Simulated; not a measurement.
# CaS: the cost of one run

Program: an electronic-structure code. Level of theory: DFT PBE, scalar-relativistic, plane waves, PAW. These are calculated values, not measurements.

The COD entry's cell or inner coordinates are ideal or old and differ from later refinements, so a difference from it is no clean test against experiment.

40 further runs of the same task are left out: 40 set aside as unsound or not needed.

## 1. The starting structure

The structure is cubic, space group Fm-3m (No. 225). The conventional cell has a = 5.712 Å, b = 5.712 Å, c = 5.712 Å, α = 90.00°, β = 90.00°, γ = 90.00°. Around Ca (site symmetry m-3m) lie 6 S at 2.86 Å. S (site symmetry m-3m) is surrounded by 6 Ca at 2.86 Å.

Structure file:

```cif
data_structure
_symmetry_space_group_name_H-M 'P 1'
_symmetry_Int_Tables_number 1
_cell_length_a 4.0390
_cell_length_b 4.0390
_cell_length_c 4.0390
_cell_angle_alpha 60.000
_cell_angle_beta 60.000
_cell_angle_gamma 60.000
_cell_volume 46.59
loop_
_atom_site_label
_atom_site_type_symbol
_atom_site_fract_x
_atom_site_fract_y
_atom_site_fract_z
_atom_site_occupancy
Ca1 Ca 0.00000 0.00000 0.00000 1
S1 S 0.50000 0.50000 0.50000 1
```

It is the result of an earlier relaxation at this level (volume 23.30 Å³/atom; gap on the mesh: 2.38 eV).

## 2. What is varied

The energy is mapped over volume and the cell's shape.

The axes are (1) volume per atom: 9 values from 21.43 to 25.16 Å³; (2) length along [111] over the lengths across it, relative to the cubic cell: 9 values from 0.834 to 1.200.

Nothing else is relaxed (symmetry fixes all fractional coordinates). Energies count from the relaxed crystal. Points are written as (first, second).

## 3. Point (21.43 Å³, 0.956)

input.yaml

```yaml
crystal:
  lattice:
    - [-0.0836667391, 2.7365604218, 2.7365604218]
    - [2.7365604218, -0.0836667391, 2.7365604218]
    - [2.7365604218, 2.7365604218, -0.0836667391]
  atoms:
    - { symbol: Ca, position: [0.0, 0.0, 0.0] }
    - { symbol: S, position: [0.5, 0.5, 0.5] }
basis:
  ecutwfc: 420
kpoints:
  mp_grid: { grid: [10, 10, 10] }
hamiltonian:
  xc: pbe
scf:
  occupations: { method: gaussian, width: 0.05 }
output:
  forces: true
  stress: true
  eigenvalues: true
```

Started as:

```
$ dft run input.yaml --threads 1 --pin off --max-ram 2048MiB --backend cpu --events-out ev --progress --plain --runs-dir out
```

What time and memory should one allow on 1 thread of Arm Neoverse V1, shared host?

About 3.6 s, with a peak of 0.33 GiB.
